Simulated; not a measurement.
# Sn2Ir: a trial structure relaxed

The task: take a trial cell of Sn2Ir to zero force and stress.

Computed with an electronic-structure code (DFT PBE, scalar-relativistic, plane waves, PAW, unless a step's input says otherwise).

### 1 Starting point

Symmetry: P4/mmm, No. 123, tetragonal system. Conventional cell: a = 6.107 Å, b = 6.107 Å, c = 2.258 Å, α = 90.00°, β = 90.00°, γ = 90.00°. Around Sn (site symmetry mmm) lie 2 Sn at 2.26 Å. Around Ir (site symmetry 4/mmm) lie 2 Ir at 2.26 Å.

Coordinates:

```cif
data_structure
_symmetry_space_group_name_H-M 'P 1'
_symmetry_Int_Tables_number 1
_cell_length_a 6.1069
_cell_length_b 6.1069
_cell_length_c 2.2580
_cell_angle_alpha 90.000
_cell_angle_beta 90.000
_cell_angle_gamma 90.000
_cell_volume 84.21
loop_
_atom_site_label
_atom_site_type_symbol
_atom_site_fract_x
_atom_site_fract_y
_atom_site_fract_z
_atom_site_occupancy
Sn1 Sn 0.00000 0.50000 0.00000 1
Sn2 Sn 0.50000 0.00000 0.00000 1
Ir1 Ir 0.00000 0.00000 0.50000 1
```

Recipe of the guess: random cell by space group and Wyckoff sites (P4/mmm, No. 123). Lengths come from tabulated atomic sizes and are only a guess.

### 2 Probe: one point on a coarse mesh

input.yaml reads:

```yaml
crystal:
  lattice:
    - [6.10688038, 0.0, 0.0]
    - [0.0, 6.10688038, 0.0]
    - [0.0, 0.0, 2.25799103]
  atoms:
    - { symbol: Sn, position: [0.0, 0.5, 0.0] }
    - { symbol: Sn, position: [0.5, 0.0, 0.0] }
    - { symbol: Ir, position: [0.0, 0.0, 0.5] }
basis:
  ecutwfc: 420
kpoints:
  mp_grid: { grid: [4, 4, 8] }
hamiltonian:
  xc: pbe
scf:
  occupations: { method: gaussian, width: 0.1 }
  lower_state_search: "off"
output:
  forces: true
  stress: true
  eigenvalues: true
```

The run is started by

```bash
> dft run input.yaml --threads 1 --pin off --max-ram 2560MiB --backend cpu --events-out ev --progress --plain --runs-dir out
```

Output, cut to the lines that bear on the results:

```text
[...]
SCF converged after 8 iterations
Free energy (F): -23977.248316 eV
[...]
E sigma→0 (E₀):  -23977.235739 eV
Entropy (-TS):   -0.025155 eV (-8.385 meV/atom)
Fermi energy:    10.139163 eV
[...]
--- Forces (eV/Å), atoms counted from 1 ---
  atom   1  Sn     0.00000000     0.00000000     0.00000000
  atom   2  Sn     0.00000000     0.00000000     0.00000000
  atom   3  Ir     0.00000000     0.00000000     0.00000000
[...]
--- Stress (GPa, compression-positive) ---
       -3.877729       0.000000       0.000000
        0.000000      -3.877729       0.000000
        0.000000       0.000000      87.415427
  P = ⅓ Tr σ = 26.5533 GPa (265.533 kbar)
--- Band table (eV; the first three rows and the last of 30) ---
  k-point 0: bands = ["-81.7517", "-38.3822", "-38.3822", "-38.0797", "-13.9711", "-13.9701", "-11.7531", "-11.7516", "-11.7435", "-11.7322", "-11.2391", "-11.2391", "-11.1969", "-11.1969", "-0.8471", "0.0803", "2.4470", "6.3950", "6.3950", "7.5990", "8.2112", "8.2916", "8.7705", [...]
[...]
```

Wall time 2.8 s (1 thread of Intel Xeon 6975P-C (Granite Rapids), shared host); peak memory 0.43 GiB.

The probe gives pressure 26.6 GPa, largest force 0.00 eV/Å, gap on this mesh none (metal). A guess like this is first relaxed loosely on the coarse mesh.

(Part 1 of 3 ends here.)
